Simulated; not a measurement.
# NbCN3: the cost of one run

Method: DFT PBE, scalar-relativistic, plane waves, PAW.

1 further run of the same task is left out (set aside as unsound or not needed).

## Step 1: The starting structure

Symmetry: Pm-3m, No. 221, cubic system. Conventional cell: a = 3.390 Å, b = 3.390 Å, c = 3.390 Å, α = 90.00°, β = 90.00°, γ = 90.00°. Nb (site symmetry m-3m) has 12 N at 2.40 Å as nearest neighbours. C (site symmetry m-3m) has 6 N at 1.69 Å as nearest neighbours. Around N (site symmetry 4/mmm) lie 2 C at 1.69 Å and 4 Nb at 2.40 Å and 8 N at 2.40 Å.

As a file:

```cif
data_structure
_symmetry_space_group_name_H-M 'P 1'
_symmetry_Int_Tables_number 1
_cell_length_a 3.3895
_cell_length_b 3.3895
_cell_length_c 3.3895
_cell_angle_alpha 90.000
_cell_angle_beta 90.000
_cell_angle_gamma 90.000
_cell_volume 38.94
loop_
_atom_site_label
_atom_site_type_symbol
_atom_site_fract_x
_atom_site_fract_y
_atom_site_fract_z
_atom_site_occupancy
Nb1 Nb 0.50000 0.50000 0.50000 1
C1 C 0.00000 0.00000 0.00000 1
N1 N 0.50000 0.00000 0.00000 1
N2 N 0.00000 0.50000 0.00000 1
N3 N 0.00000 0.00000 0.50000 1
```

The cell was relaxed beforehand at this level, from a database cell with other species swapped in; it is a trial structure. At a tolerance of 0.05 Å it has space group Pm-3m (No. 221); it has 7.79 Å³/atom, an uncorrected energy of +1.47 eV/atom over the elements.

## Step 2: Static run: bands, density of states and charges

The input, input.yaml:

```yaml
crystal:
  lattice:
    - [3.389532491, 0.0, 0.0]
    - [0.0, 3.389532491, 0.0]
    - [0.0, 0.0, 3.389532491]
  atoms:
    - { symbol: Nb, position: [0.5, 0.5, 0.5] }
    - { symbol: C, position: [0.0, 0.0, 0.0] }
    - { symbol: "N", position: [0.5, 0.0, 0.0] }
    - { symbol: "N", position: [0.0, 0.5, 0.0] }
    - { symbol: "N", position: [0.0, 0.0, 0.5] }
basis:
  ecutwfc: 420
kpoints:
  mp_grid: { grid: [12, 12, 12] }
  band_path:
    path:
      - [[0.0, 0.0, 0.0], [0.0, 0.5, 0.0], [0.5, 0.5, 0.0], [0.0, 0.0, 0.0], [0.5, 0.5, 0.5], [0.0, 0.5, 0.0]]
      - [[0.5, 0.5, 0.5], [0.5, 0.5, 0.0]]
    npoints: 14
hamiltonian:
  xc: pbe
scf:
  occupations: { method: gaussian, width: 0.1 }
  n_extra_bands: 12
output:
  forces: true
  stress: true
  eigenvalues: true
  populations: true
  dos: { projected: true, de: 0.02, nscf_kmesh: { grid: [15, 15, 15] } }
  bader: true
  write_density: true
  write_potential: true
  elf: true
  volumetric_format: npy
```

Run with:

```bash
$ dft run input.yaml --threads 1 --pin off --max-ram 2560MiB --backend cpu --events-out ev --progress --plain --runs-dir out
```

What time and memory should one allow on 1 thread of Arm Neoverse V2, shared host?

About 37 s, with a peak of 0.35 GiB.
